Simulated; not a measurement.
# KHfO2: from a guess to a relaxed structure

The task: take a trial cell of KHfO2 to zero force and stress.

Method: DFT PBE, scalar-relativistic, plane waves, PAW.

### 1 Starting point

It takes space group P6/mmm (No. 191, hexagonal). The conventional cell has a = 3.531 Å, b = 3.531 Å, c = 6.638 Å, α = 90.00°, β = 90.00°, γ = 120.00°. K (site symmetry 6/mmm) is surrounded by 6 O at 2.04 Å. Hf (site symmetry 6/mmm) has 2 K at 3.32 Å and 6 Hf at 3.53 Å as nearest neighbours. Around O (site symmetry -6m2) lie 3 O at 2.04 Å and 3 K at 2.04 Å.

As a file:

```xyz
4
Lattice="3.5311 0.0000 0.0000 -1.7655 3.0580 0.0000 0.0000 0.0000 6.6383" Properties=species:S:1:pos:R:3 pbc="T T T"
K     0.0000    0.0000    3.3191
Hf    0.0000    0.0000    0.0000
O     0.0000    2.0387    3.3191
O     1.7655    1.0193    3.3191
```

Recipe of the guess: random cell by space group and Wyckoff sites (P6/mmm, No. 191). Lengths come from tabulated atomic sizes and are only a guess.

### 2 The guess as it stands, on a coarse mesh

input.yaml reads:

```yaml
crystal:
  lattice:
    - [3.53106442, 0.0, 0.0]
    - [-1.76553221, 3.05799149, 0.0]
    - [0.0, 0.0, 6.63829442]
  atoms:
    - { symbol: K, position: [0.0, 0.0, 0.5] }
    - { symbol: Hf, position: [0.0, 0.0, 0.0] }
    - { symbol: O, position: [0.33333333, 0.66666667, 0.5] }
    - { symbol: O, position: [0.66666667, 0.33333333, 0.5] }
basis:
  ecutwfc: 420
kpoints:
  mp_grid: { grid: [6, 6, 4] }
hamiltonian:
  xc: pbe
scf:
  occupations: { method: gaussian, width: 0.1 }
  lower_state_search: "off"
output:
  forces: true
  stress: true
  eigenvalues: true
```

Launch:

```sh
> dft run input.yaml --threads 1 --pin off --max-ram 2560MiB --backend cpu --events-out ev --progress --plain --runs-dir out
```

Output, shortened:

```text
Warning: RAYON_NUM_THREADS=1 ignored (pool sized by the plan → 1); use --threads N
[...]
Pseudopotentials: kind: paw
Pseudopotential: K, paw, valence charge 9, recommended cutoff 420 eV (normal), K.paw
Pseudopotential: Hf, paw, valence charge 26, recommended cutoff 420 eV (normal), Hf.paw
Pseudopotential: O, paw, valence charge 6, recommended cutoff 420 eV (normal), O.paw
Functional definition: PBE
[...]
Crystal: 4 atoms, lattice volume = 71.680 Å³
Basis set: ecut = 420 eV, 1361 PW (Γ), exchange–correlation on 48×48×90 points (8 copies of the dense FFT grid, shifted against one another)
Bands: 29, of which v1, the nominal top of the filled ones, is band 24 counted from 1 (23 counted from 0)
Symmetry: 24 space group operations
Space group: P6/mmm (ITA 191), of the structure as read, at distance tolerance 4.2e-5 Å
k-points: 21 of 144
[...]
SCF iter   1: F=—  HF=-18381.463915 eV  |F-HF|=—  |Δ(HF+E_count)|=         —  Δρ=6.68e-2  dr2=1.14e1  ethr=1.77e-3  ⟨swp⟩=5.6  Hψ=2313  notcnv=0
[...]
SCF iter  10: F=-18380.900624 eV  HF=-18380.900624 eV  |F-HF|=2.43e-9  |Δ(HF+E_count)|=   7.72e-8  Δρ=4.51e-6  dr2=2.35e-8  ethr=2.13e-10  ⟨swp⟩=6.0  Hψ=2554  notcnv=0
[...]
SCF converged after 10 iterations
Free energy (F): -18380.900624 eV
[...]
E sigma→0 (E₀):  -18380.887881 eV
Entropy (-TS):   -0.025485 eV (-6.371 meV/atom)
Fermi energy:    9.262458 eV
[...]
--- Forces (eV/Å), atoms counted from 1 ---
  atom   1  K     -0.00000000     0.00000000     0.00000000
  atom   2  Hf    -0.00000000    -0.00000000     0.00000000
  atom   3  O     -0.00000000     0.00000000     0.00000000
  atom   4  O      0.00000000    -0.00000000     0.00000000
[...]
--- Stress (GPa, compression-positive) ---
       37.841540      -0.000000       0.000000
       -0.000000      37.841540       0.000000
        0.000000       0.000000      -0.223287
  P = ⅓ Tr σ = 25.1533 GPa (251.533 kbar)
--- Band table (eV; the first three rows and the last of 21) ---
[...]
```

It took 2.9 s on 1 thread of Intel Xeon Platinum 8259CL at 2.50GHz (Skylake/Cascade Lake), shared host; peak memory 0.41 GiB.

The probe gives pressure 25.2 GPa, largest force 0.00 eV/Å, gap on this mesh none (metal). A guess like this is first relaxed loosely on the coarse mesh.

### 3 A loose first relaxation

Edit input.yaml of step 2 so:

```diff
@@ -23 +23,6 @@
   eigenvalues: true
+relax:
+  adjacent_minimum: "off"
+  f_tol: 0.04
+  max_steps: 70
+  cell: { stress_tol: 0.4 }
```

Launch:

```sh
> dft run input.yaml --threads 1 --pin off --max-ram 2560MiB --backend cpu --events-out ev --progress --plain --runs-dir out
```

Output:

```text
Warning: RAYON_NUM_THREADS=1 ignored (pool sized by the plan → 1); use --threads N
Engine: dft, x86_64-unknown-linux-gnu
Pseudopotentials: kind: paw
Pseudopotential: K, paw, valence charge 9, recommended cutoff 420 eV (normal), K.paw
Pseudopotential: Hf, paw, valence charge 26, recommended cutoff 420 eV (normal), Hf.paw
Pseudopotential: O, paw, valence charge 6, recommended cutoff 420 eV (normal), O.paw
Functional definition: PBE
  parameter kappa = 0.804
  parameter beta = 0.06672455060314922
  exchange = pbe_x(kappa = kappa, mu = beta*pi^2/3)
  correlation = pbe_c(beta = beta)
Crystal: 4 atoms, lattice volume = 71.680 Å³
Basis set: ecut = 420 eV, 1361 PW (Γ), exchange–correlation on 48×48×90 points (8 copies of the dense FFT grid, shifted against one another)
Bands: 29, of which v1, the nominal top of the filled ones, is band 24 counted from 1 (23 counted from 0)
Symmetry: 24 space group operations
Space group: P6/mmm (ITA 191), of the structure as read, at distance tolerance 4.2e-5 Å
k-points: 21 of 144
Non-local potential: K, projectors of the file, l = 0: 3, l = 1: 2, l = 2: 2
Non-local potential: Hf, projectors of the file, l = 0: 3, l = 1: 2, l = 2: 2, l = 3: 3
Non-local potential: O, projectors of the file, l = 0: 2, l = 1: 2, l = 2: 1
PAW form: soft (Blöchl's): semilocal exchange-correlation on the pseudo side does not see the compensation charge
PAW one-centre angular grid: K, 110 points (default); XC on 64 Gauss nodes
PAW one-centre angular grid: Hf, 590 points (default); XC on 64 Gauss nodes
PAW one-centre angular grid: O, 110 points (default); XC on 64 Gauss nodes
Initial density: superposition of atomic densities (neutral atoms: chi_scale 0, normalization atom), corrected by the library's trained network
Initial wavefunctions: pseudopotential atomic-orbital guess
Functional: x = pbe(κ = 0.804, μ = 0.2195149727645171), c = pbe(β = 0.06672455060314922)
SCF iter   1: F=—  HF=-18381.463914 eV  |F-HF|=—  |Δ(HF+E_count)|=         —  Δρ=6.68e-2  dr2=1.14e1  ethr=1.77e-3  ⟨swp⟩=5.6  Hψ=2313  notcnv=0
preconditioner: auto → Kerker (q_TF=auto, 2.543 Å⁻¹)  [metal: Δε(μ)=0.013 eV  Ē_g=11.186 eV  σ=0.100 eV  W_gap=0.07  n_scr=22 (ndim 8)  ℏωp=26.7 eV  f_vac=0.000  D(μ)=9.99/eV (n_scr^D=148)]
SCF iter   2: F=—  HF=-18381.245524 eV  |F-HF|=—  |Δ(HF+E_count)|=   2.18e-1  Δρ=3.10e-2  dr2=2.71e0  ethr=1.77e-3  ⟨swp⟩=1.0  Hψ=777  notcnv=0
SCF iter   3: F=—  HF=-18381.089953 eV  |F-HF|=—  |Δ(HF+E_count)|=   1.56e-1  Δρ=2.77e-2  dr2=2.09e0  ethr=1.77e-3  ⟨swp⟩=1.0  Hψ=602  notcnv=0
SCF iter   4: F=—  HF=-18380.900307 eV  |F-HF|=—  |Δ(HF+E_count)|=   1.90e-1  Δρ=3.60e-3  dr2=1.18e-2  ethr=1.77e-3  ⟨swp⟩=1.4  Hψ=767  notcnv=0  defer=2
SCF iter   5: F=—  HF=-18380.900414 eV  |F-HF|=—  |Δ(HF+E_count)|=   1.07e-4  Δρ=1.39e-3  dr2=6.18e-3  ethr=2.51e-5  ⟨swp⟩=1.9  Hψ=687  notcnv=0  defer=7
SCF iter   6: F=—  HF=-18380.900045 eV  |F-HF|=—  |Δ(HF+E_count)|=   3.69e-4  Δρ=3.80e-4  dr2=1.00e-4  ethr=1.31e-5  ⟨swp⟩=2.2  Hψ=857  notcnv=0  defer=7
SCF iter   7: F=—  HF=-18380.899919 eV  |F-HF|=—  |Δ(HF+E_count)|=   1.26e-4  Δρ=1.39e-4  dr2=1.93e-5  ethr=2.13e-7  ⟨swp⟩=2.1  Hψ=1088  notcnv=0  defer=7
SCF iter   8: F=—  HF=-18380.900623 eV  |F-HF|=—  |Δ(HF+E_count)|=   7.04e-4  Δρ=4.90e-5  dr2=1.51e-6  ethr=4.12e-8  ⟨swp⟩=2.0  Hψ=998  notcnv=0  defer=7
SCF iter   9: F=—  HF=-18380.900624 eV  |F-HF|=—  |Δ(HF+E_count)|=   1.22e-6  Δρ=1.63e-5  dr2=2.16e-7  ethr=3.20e-9  ⟨swp⟩=2.0  Hψ=1087  notcnv=0  defer=7
SCF iter  10: F=-18380.900624 eV  HF=-18380.900624 eV  |F-HF|=2.47e-9  |Δ(HF+E_count)|=   7.71e-8  Δρ=4.51e-6  dr2=2.34e-8  ethr=2.13e-10  ⟨swp⟩=6.0  Hψ=2555  notcnv=0
SCF 1 converged in 10 iterations: F = -18380.900624 eV  dr2 = 2.34e-8
relax step   1: F+E_penalty+E_count = -18380.90062397 eV  Δ(F+E_penalty+E_count) = +0.000e0 eV  max|allowed force component| = 7.286e-17 eV/Å  Δτ_max = 0.0000 Å  P = +25.153 GPa  Ω = 71.680 Å³  (10 SCF iters, dr2 threshold 1.00e-7 eV, accepted)
Crystal: 4 atoms, lattice volume = 78.652 Å³
Basis set: ecut = 420 eV, 1535 PW (Γ), exchange–correlation on 48×48×90 points (8 copies of the dense FFT grid, shifted against one another)
Initial density: handed on by an earlier stage of this run
Initial wavefunctions: those handed on with the density
SCF iter   1: F=—  HF=-18382.420634 eV  |F-HF|=—  |Δ(HF+E_count)|=         —  Δρ=3.60e-2  dr2=4.56e0  ethr=3.10e-3  ⟨swp⟩=6.0  Hψ=2309  notcnv=0
preconditioner: auto → Kerker (q_TF=auto, 2.504 Å⁻¹)  [metal: Δε(μ)=0.006 eV  Ē_g=10.826 eV  σ=0.100 eV  W_gap=0.03  n_scr=22 (ndim 8)  ℏωp=25.5 eV  f_vac=0.001  D(μ)=11.78/eV (n_scr^D=184)]
SCF iter   2: F=—  HF=-18382.284598 eV  |F-HF|=—  |Δ(HF+E_count)|=   1.36e-1  Δρ=1.87e-2  dr2=1.44e0  ethr=3.10e-3  ⟨swp⟩=1.0  Hψ=777  notcnv=0
SCF iter   3: F=—  HF=-18382.206508 eV  |F-HF|=—  |Δ(HF+E_count)|=   7.81e-2  Δρ=1.73e-2  dr2=9.43e-1  ethr=3.07e-3  ⟨swp⟩=2.0  Hψ=640  notcnv=0
SCF iter   4: F=—  HF=-18382.137724 eV  |F-HF|=—  |Δ(HF+E_count)|=   6.88e-2  Δρ=1.34e-2  dr2=5.07e-1  ethr=2.01e-3  ⟨swp⟩=2.0  Hψ=872  notcnv=0  defer=3
SCF iter   5: F=—  HF=-18382.142547 eV  |F-HF|=—  |Δ(HF+E_count)|=   4.82e-3  Δρ=1.21e-2  dr2=3.40e-1  ethr=1.08e-3  ⟨swp⟩=2.0  Hψ=676  notcnv=0  defer=5
SCF iter   6: F=—  HF=-18382.123529 eV  |F-HF|=—  |Δ(HF+E_count)|=   1.90e-2  Δρ=8.33e-3  dr2=1.60e-1  ethr=7.23e-4  ⟨swp⟩=1.1  Hψ=765  notcnv=0  defer=5
SCF iter   7: F=—  HF=-18382.112214 eV  |F-HF|=—  |Δ(HF+E_count)|=   1.13e-2  Δρ=4.34e-3  dr2=4.29e-2  ethr=3.41e-4  ⟨swp⟩=1.0  Hψ=607  notcnv=0  defer=7
SCF iter   8: F=—  HF=-18382.109064 eV  |F-HF|=—  |Δ(HF+E_count)|=   3.15e-3  Δρ=5.32e-4  dr2=5.23e-4  ethr=9.14e-5  ⟨swp⟩=1.0  Hψ=638  notcnv=0  defer=7
SCF iter   9: F=—  HF=-18382.108889 eV  |F-HF|=—  |Δ(HF+E_count)|=   1.75e-4  Δρ=2.02e-4  dr2=8.75e-5  ethr=1.11e-6  ⟨swp⟩=2.0  Hψ=779  notcnv=0  defer=7
SCF iter  10: F=—  HF=-18382.109577 eV  |F-HF|=—  |Δ(HF+E_count)|=   6.88e-4  Δρ=4.39e-5  dr2=3.07e-6  ethr=1.86e-7  ⟨swp⟩=2.1  Hψ=896  notcnv=0  defer=7
SCF iter  11: F=-18382.109576 eV  HF=-18382.109576 eV  |F-HF|=8.53e-9  |Δ(HF+E_count)|=   1.18e-6  Δρ=6.94e-6  dr2=4.07e-8  ethr=8.51e-10  ⟨swp⟩=4.8  Hψ=2905  notcnv=0
SCF 2 converged in 11 iterations: F = -18382.109576 eV  dr2 = 4.07e-8
relax step   2: F+E_penalty+E_count = -18382.10957585 eV  Δ(F+E_penalty+E_count) = -1.209e0 eV  max|allowed force component| = 1.388e-17 eV/Å  Δτ_max = 0.0000 Å  P = +11.867 GPa  Ω = 78.652 Å³  energy of the carried Pulay correction = -1.138e-2 eV  (11 SCF iters, dr2 threshold 4.00e-7 eV, accepted)
Crystal: 4 atoms, lattice volume = 84.270 Å³
Basis set: ecut = 420 eV, 1677 PW (Γ), exchange–correlation on 48×48×90 points (8 copies of the dense FFT grid, shifted against one another)
SCF iter   1: F=—  HF=-18382.914478 eV  |F-HF|=—  |Δ(HF+E_count)|=         —  Δρ=4.78e-2  dr2=6.93e0  ethr=3.10e-3  ⟨swp⟩=6.7  Hψ=2761  notcnv=0
preconditioner: auto → Kerker (q_TF=auto, 2.475 Å⁻¹)  [metal: Δε(μ)=0.013 eV  Ē_g=10.619 eV  σ=0.100 eV  W_gap=0.07  n_scr=22 (ndim 8)  ℏωp=24.6 eV  f_vac=0.000  D(μ)=11.58/eV (n_scr^D=160)]
SCF iter   2: F=—  HF=-18382.727200 eV  |F-HF|=—  |Δ(HF+E_count)|=   1.87e-1  Δρ=1.74e-2  dr2=1.21e0  ethr=3.10e-3  ⟨swp⟩=1.0  Hψ=777  notcnv=0
SCF iter   3: F=—  HF=-18382.675033 eV  |F-HF|=—  |Δ(HF+E_count)|=   5.22e-2  Δρ=1.10e-2  dr2=3.88e-1  ethr=2.57e-3  ⟨swp⟩=1.0  Hψ=602  notcnv=0
SCF iter   4: F=—  HF=-18382.653851 eV  |F-HF|=—  |Δ(HF+E_count)|=   2.12e-2  Δρ=5.48e-3  dr2=9.27e-2  ethr=8.26e-4  ⟨swp⟩=1.0  Hψ=626  notcnv=0  defer=4
SCF iter   5: F=—  HF=-18382.651808 eV  |F-HF|=—  |Δ(HF+E_count)|=   2.04e-3  Δρ=1.46e-3  dr2=3.10e-3  ethr=1.97e-4  ⟨swp⟩=2.0  Hψ=857  notcnv=0  defer=5
SCF iter   6: F=—  HF=-18382.648710 eV  |F-HF|=—  |Δ(HF+E_count)|=   3.10e-3  Δρ=5.75e-4  dr2=3.06e-4  ethr=6.59e-6  ⟨swp⟩=2.0  Hψ=1120  notcnv=0  defer=6
SCF iter   7: F=—  HF=-18382.649264 eV  |F-HF|=—  |Δ(HF+E_count)|=   5.54e-4  Δρ=3.17e-4  dr2=6.74e-5  ethr=6.51e-7  ⟨swp⟩=2.8  Hψ=1284  notcnv=0  defer=7
SCF iter   8: F=—  HF=-18382.649197 eV  |F-HF|=—  |Δ(HF+E_count)|=   6.71e-5  Δρ=9.49e-5  dr2=1.55e-5  ethr=1.43e-7  ⟨swp⟩=2.1  Hψ=1108  notcnv=0  defer=7
SCF iter   9: F=—  HF=-18382.649197 eV  |F-HF|=—  |Δ(HF+E_count)|=   1.30e-7  Δρ=5.11e-5  dr2=3.49e-6  ethr=3.31e-8  ⟨swp⟩=1.6  Hψ=615  notcnv=0  defer=7
SCF iter  10: F=-18382.649195 eV  HF=-18382.649195 eV  |F-HF|=2.17e-7  |Δ(HF+E_count)|=   1.98e-6  Δρ=1.06e-5  dr2=2.43e-7  ethr=8.51e-10  ⟨swp⟩=5.0  Hψ=3032  notcnv=0
SCF 3 converged in 10 iterations: F = -18382.649195 eV  dr2 = 2.43e-7
relax step   3: F+E_penalty+E_count = -18382.64919487 eV  Δ(F+E_penalty+E_count) = -5.396e-1 eV  max|allowed force component| = 5.464e-17 eV/Å  Δτ_max = 0.0000 Å  P = +3.451 GPa  Ω = 84.270 Å³  energy of the carried Pulay correction = -1.882e-2 eV  (10 SCF iters, dr2 threshold 4.00e-7 eV, accepted)
[... 14 lines left out ...]
relax step   4: F+E_penalty+E_count = -18382.73682667 eV  Δ(F+E_penalty+E_count) = -8.763e-2 eV  max|allowed force component| = 9.252e-18 eV/Å  Δτ_max = 0.0000 Å  P = +0.342 GPa  Ω = 86.214 Å³  energy of the carried Pulay correction = -2.054e-2 eV  (9 SCF iters, dr2 threshold 4.00e-7 eV, accepted)
[... 12 lines left out ...]
relax step   5: F+E_penalty+E_count = -18382.74570543 eV  Δ(F+E_penalty+E_count) = -8.879e-3 eV  max|allowed force component| = 3.643e-17 eV/Å  Δτ_max = 0.0000 Å  P = -0.077 GPa  Ω = 85.496 Å³  energy of the carried Pulay correction = -1.870e-2 eV  (7 SCF iters, dr2 threshold 4.00e-7 eV, accepted)
[... 14 lines left out ...]
relax step   6: F+E_penalty+E_count = -18382.87308180 eV  Δ(F+E_penalty+E_count) = -1.274e-1 eV  max|allowed force component| = 3.816e-17 eV/Å  Δτ_max = 0.0000 Å  P = +1.804 GPa  Ω = 85.496 Å³  stress off target by 2.63e0 GPa  SCF on the basis re-selected at this cell (its energy is not comparable with the rows above)  (9 SCF iters)
[... 13 lines left out ...]
relax step   7: F+E_penalty+E_count = -18382.89250174 eV  Δ(F+E_penalty+E_count) = -1.942e-2 eV  max|allowed force component| = 2.660e-17 eV/Å  Δτ_max = 0.0000 Å  P = +0.298 GPa  Ω = 88.369 Å³  energy of the carried Pulay correction = -5.845e-3 eV  (8 SCF iters, dr2 threshold 4.00e-7 eV, accepted)
[... 13 lines left out ...]
relax step   8: F+E_penalty+E_count = -18382.89130083 eV  Δ(F+E_penalty+E_count) = +1.201e-3 eV  max|allowed force component| = 4.626e-17 eV/Å  Δτ_max = 0.0000 Å  P = -0.026 GPa  Ω = 89.188 Å³  energy of the carried Pulay correction = -7.828e-3 eV  (8 SCF iters, dr2 threshold 4.00e-7 eV, accepted)
Basis set: ecut = 420 eV, 1749 PW (Γ), exchange–correlation on 60×60×90 points (8 copies of the dense FFT grid, shifted against one another)
iter 1 solved again at ethr=4.33e-7 eV; its pass at ethr=3.10e-3 eV (dr2=2.04e-4 eV) is discarded
SCF iter   1: F=—  HF=-18382.899636 eV  |F-HF|=—  |Δ(HF+E_count)|=         —  Δρ=3.56e-4  dr2=6.03e-5  ethr=4.33e-7  ⟨swp⟩=3.0  Hψ=3780  notcnv=0
preconditioner: auto → Kerker (q_TF=auto, 2.452 Å⁻¹)  [metal: Δε(μ)=0.011 eV  Ē_g=10.256 eV  σ=0.100 eV  W_gap=0.06  n_scr=22 (ndim 8)  ℏωp=23.9 eV  f_vac=0.000  D(μ)=9.28/eV (n_scr^D=122)]
SCF iter   2: F=—  HF=-18382.899923 eV  |F-HF|=—  |Δ(HF+E_count)|=   2.87e-4  Δρ=1.66e-4  dr2=7.87e-6  ethr=1.28e-7  ⟨swp⟩=1.0  Hψ=609  notcnv=0
SCF iter   3: F=—  HF=-18382.899959 eV  |F-HF|=—  |Δ(HF+E_count)|=   3.57e-5  Δρ=2.66e-5  dr2=6.38e-7  ethr=1.67e-8  ⟨swp⟩=2.0  Hψ=984  notcnv=0
SCF iter   4: F=—  HF=-18382.899958 eV  |F-HF|=—  |Δ(HF+E_count)|=   2.01e-7  Δρ=1.16e-5  dr2=8.20e-8  ethr=1.36e-9  ⟨swp⟩=2.0  Hψ=1012  notcnv=0
SCF iter   5: F=—  HF=-18382.899959 eV  |F-HF|=—  |Δ(HF+E_count)|=   9.10e-8  Δρ=3.07e-6  dr2=1.97e-8  ethr=1.74e-10  ⟨swp⟩=3.0  Hψ=1140  notcnv=0
SCF iter   6: F=—  HF=-18382.899959 eV  |F-HF|=—  |Δ(HF+E_count)|=   1.65e-9  Δρ=1.53e-6  dr2=4.21e-9  ethr=4.20e-11  ⟨swp⟩=2.1  Hψ=791  notcnv=0
SCF iter   7: F=-18382.899959 eV  HF=-18382.899959 eV  |F-HF|=9.46e-11  |Δ(HF+E_count)|=  8.00e-11  Δρ=3.73e-7  dr2=1.49e-10  ethr=5.45e-12  ⟨swp⟩=4.0  Hψ=2092  notcnv=0
SCF 9 converged in 7 iterations: F = -18382.899959 eV  dr2 = 1.49e-10
relax step   9: F+E_penalty+E_count = -18382.89995851 eV  Δ(F+E_penalty+E_count) = -8.658e-3 eV  max|allowed force component| = 3.874e-17 eV/Å  Δτ_max = 0.0000 Å  P = +0.012 GPa  Ω = 89.188 Å³  stress off target by 4.87e-2 GPa  SCF on the basis re-selected at this cell (its energy is not comparable with the rows above)  (7 SCF iters)
basis re-selected at this cell: Δ(F+E_penalty+E_count) = -8.658e-3 eV, ΔP = +0.038 GPa vs the last step (what re-selecting the basis moved, of the pressure what is left beyond the Pulay correction that the steps carried, after the strain that the cell walked since its last selection, with what the two solves' SCF thresholds leave and, on support functions, any second-order correction that the steps lacked; it is no measure of the basis error at this ecutwfc). The dense FFT grid was sized anew with the basis: this SCF ran on 30×30×45 points, the steps before it on 27×27×45, so part of this shift can come from that change (see relax.cell in the input reference). This SCF's stress stands 4.87e-2 GPa from its target on what of the cell is left free (relax.cell.stress_tol is 4.00e-1 GPa) and its largest allowed force component is 3.87e-17 eV/Å (relax.f_tol is 4.00e-2 eV/Å): within both
SCF converged after 7 iterations
Free energy (F): -18382.899959 eV
Harris-Foulkes:  -18382.899959 eV  (|F-HF|=9.46e-11)
Internal energy: -18382.853572 eV  (E = F + TS)
E sigma→0 (E₀):  -18382.876765 eV
Entropy (-TS):   -0.046387 eV (-11.597 meV/atom)
Fermi energy:    6.617950 eV
--- Per-component energies (eV) ---
  E_band       = -429.116699
  E_kinetic    = 1012.244696
  E_local      = -8133.692936  (includes V_loc(G=0)·N_el)
  E_nonlocal   = -1134.428547
  E_hartree    = 3553.327226
  E_xc         = -575.287974
  E_vxc        = -609.092917  (∫ρ·V_xc dr)
  E_paw        = -8020.961856  (= ΣΔE_a)
  E_vpaw       = 1329.194238  (= ΣTr[D̂ρ^β])
  E_aug_tail   = 0.004531  (compensation charges beyond the density's cutoff)
  E_ewald      = -5084.058712
  E_smearing   = -0.046387  (= −TS)
  E_closure    = -0.000000  (closes the sum)
  Σ components = -18382.899959   (vs F -18382.899959, Δ=0.00e0)
--- Forces (eV/Å), atoms counted from 1 ---
  atom   1  K      0.00000000     0.00000000     0.00000000
  atom   2  Hf     0.00000000     0.00000000     0.00000000
  atom   3  O      0.00000000    -0.00000000    -0.00000000
  atom   4  O      0.00000000     0.00000000     0.00000000
  max |Σ_I F_I| component: 1.39e-17 eV/Å
--- Stress (GPa, compression-positive) ---
        0.041931      -0.000000      -0.000000
       -0.000000       0.041931       0.000000
       -0.000000       0.000000      -0.048715
  P = ⅓ Tr σ = 0.0117 GPa (0.117 kbar)
--- Band table (eV; the first three rows and the last of 21) ---
  k-point 0: bands = ["-57.8445", "-26.5574", "-26.2331", "-26.2331", "-21.2883", "-10.4649", "-8.6333", "-7.8638", "-7.8556", "-7.8556", "-7.8313", "-7.8313", "-7.7282", "-7.7220", "-5.2963", "-4.8023", "-4.8023", "2.9532", "3.2444", "3.2444", "4.1967", "6.1716", "6.3257", "7.0165", "7.0165", "7.1850", "7.1850", "7.6189", "7.6189"]
  k-point 1: bands = ["-57.8445", "-26.5582", "-26.2331", "-26.2331", "-21.2854", "-10.4646", "-8.6332", "-7.8624", "-7.8555", "-7.8555", "-7.8313", "-7.8313", "-7.7282", "-7.7220", "-5.3409", "-4.8036", "-4.8036", "2.8102", "3.2478", "3.2478", "4.6005", "6.1681", "6.6411", "7.0052", "7.0052", "7.1690", "7.1690", "7.6902", "7.6902"]
  k-point 2: bands = ["-57.8445", "-26.5590", "-26.2331", "-26.2331", "-21.2824", "-10.4642", "-8.6332", "-7.8608", "-7.8554", "-7.8554", "-7.8313", "-7.8313", "-7.7282", "-7.7220", "-5.3848", "-4.8049", "-4.8049", "2.7060", "3.2511", "3.2511", "4.9852", "6.1648", "6.9938", "6.9938", "7.1565", "7.1565", "7.3131", "7.7603", "7.7603"]
  k-point 20: bands = ["-57.8436", "-26.5552", "-26.2562", "-26.2562", "-21.1891", "-10.1644", "-10.1644", "-7.8591", "-7.8573", "-7.8573", "-7.8304", "-7.8304", "-7.7276", "-7.7239", "-5.2762", "-4.1988", "-4.1988", "3.1851", "4.6929", "4.6929", "5.7085", "5.7085", "6.8036", "6.8036", "6.9195", "6.9195", "7.1216", "7.1784", "7.9778"]
--- Relaxed structure (7 steps of the walk, 7 accepted, 2 SCFs on fresh bases) ---
  F+E_penalty+E_count = -18382.89995851 eV   max|allowed force component| = 3.874e-17 eV/Å   (the final SCF, on the basis selected at the relaxed cell)
  cell:  # Å, volume = 89.1881 Å³
    - [4.059805505377896, 8.73129603409777e-34, 2.734769521090367e-86]
    - [-2.029902752688948, 3.515894702081179, -1.6304536499089943e-33]
    - [5.141284069859753e-86, -3.539392245348686e-33, 6.24835865135812]
  atoms:
    - { symbol: K, position: [-6.281198756272131e-35, 3.345824493892737e-35, 0.5] }
    - { symbol: Hf, position: [-5.8940325466056345e-34, -9.250220659585758e-35, 4.118046071574423e-84] }
    - { symbol: O, position: [0.33333333333333326, 0.6666666666666665, 0.5] }
    - { symbol: O, position: [0.6666666666666665, 0.33333333333333326, 0.5] }
```

It took 33 s on 1 thread of Intel Xeon Platinum 8259CL at 2.50GHz (Skylake/Cascade Lake), shared host; peak memory 0.46 GiB.

Relaxation path:

| step | E - E(step 1) (eV/cell) | largest force component (eV/Å) | pressure (GPa) | volume (Å³) |
| --- | --- | --- | --- | --- |
| 1 | 0.0000 | 0.0000 | 25.15 | 71.68 |
| 2 | -1.2090 | 0.0000 | 11.87 | 78.65 |
| 3 | -1.7486 | 0.0000 | 3.45 | 84.27 |
| 4 | -1.8362 | 0.0000 | 0.34 | 86.21 |
| 5 | -1.8451 | 0.0000 | -0.08 | 85.50 |
| 6 | -1.9725 | 0.0000 | 1.80 | 85.50 |
| 7 | -1.9919 | 0.0000 | 0.30 | 88.37 |
| 8 | -1.9907 | 0.0000 | -0.03 | 89.19 |
| 9 | -1.9993 | 0.0000 | 0.01 | 89.19 |

Step 1 is the start. Steps 6, 9 each repeat the geometry before them on a plane-wave basis chosen anew, so the energy can jump there without any move. The walk judges its steps with a correction for the finite basis (Pulay term) that this column leaves out, so accepted steps can climb here and lower ones be refused.

|  | before | after | change |
| --- | --- | --- | --- |
| a (Å) | 3.531 | 4.060 | +15.0 % |
| b (Å) | 3.531 | 4.060 | +15.0 % |
| c (Å) | 6.638 | 6.248 | -5.9 % |
| volume (Å³/atom) | 17.92 | 22.30 | +24.4 % |
| shortest distance (Å) | 2.039 | 2.344 | +15.0 % |
| space group (0.01 Å) | P6/mmm | P6/mmm | same |

Forces and stress were held to the start's 24 operations: a distortion of lower symmetry was not tested.

(Part 1 of 2 ends here.)
